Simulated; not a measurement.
# PtPb4: the cost of one run

Computed with an electronic-structure code (DFT PBE, scalar-relativistic, plane waves, PAW, unless a step's input says otherwise).

### Step 1. The system as given

The structure is cubic, space group I-43m (No. 217). Conventional cell: a = 6.757 Å, b = 6.757 Å, c = 6.757 Å, α = 90.00°, β = 90.00°, γ = 90.00°. Pt (site symmetry -43m) is surrounded by 4 Pb at 2.01 Å. Pb (site symmetry 3m) has 1 Pt at 2.01 Å as nearest neighbours.

As a file:

```
Pt Pb
1.0
    -3.37832    3.37832    3.37832
     3.37832   -3.37832    3.37832
     3.37832    3.37832   -3.37832
Pt Pb
1 4
Direct
  0.00000 0.00000 0.00000
  0.34400 0.34400 0.34400
  0.65600 0.00000 0.00000
  0.00000 0.00000 0.65600
  0.00000 0.65600 0.00000
```

(A quick probe on a coarse mesh, which set the mesh and smearing, is not shown.)

### Step 3. Rough relaxation on the coarse mesh

Input file input.yaml:

```yaml
crystal:
  lattice:
    - [-3.37832112, 3.37832112, 3.37832112]
    - [3.37832112, -3.37832112, 3.37832112]
    - [3.37832112, 3.37832112, -3.37832112]
  atoms:
    - { symbol: Pt, position: [0.0, 0.0, 0.0] }
    - { symbol: Pb, position: [0.344, 0.344, 0.344] }
    - { symbol: Pb, position: [0.656, 0.0, 0.0] }
    - { symbol: Pb, position: [0.0, 0.0, 0.656] }
    - { symbol: Pb, position: [0.0, 0.656, 0.0] }
basis:
  ecutwfc: 420
kpoints:
  mp_grid: { grid: [4, 4, 4] }
hamiltonian:
  xc: pbe
scf:
  occupations: { method: gaussian, width: 0.1 }
  lower_state_search: "off"
output:
  forces: true
  stress: true
  eigenvalues: true
relax:
  adjacent_minimum: "off"
  f_tol: 0.04
  max_steps: 70
  cell: { stress_tol: 0.4 }
```

On the command line:

```
$ dft run input.yaml --threads 1 --pin off --max-ram 2560MiB --backend cpu --events-out ev --progress --plain --runs-dir out
```

Q: Estimate wall time and peak memory on 1 thread of AMD EPYC 7R43 (Zen 3), shared host.

About 47 s, with a peak of 0.42 GiB.
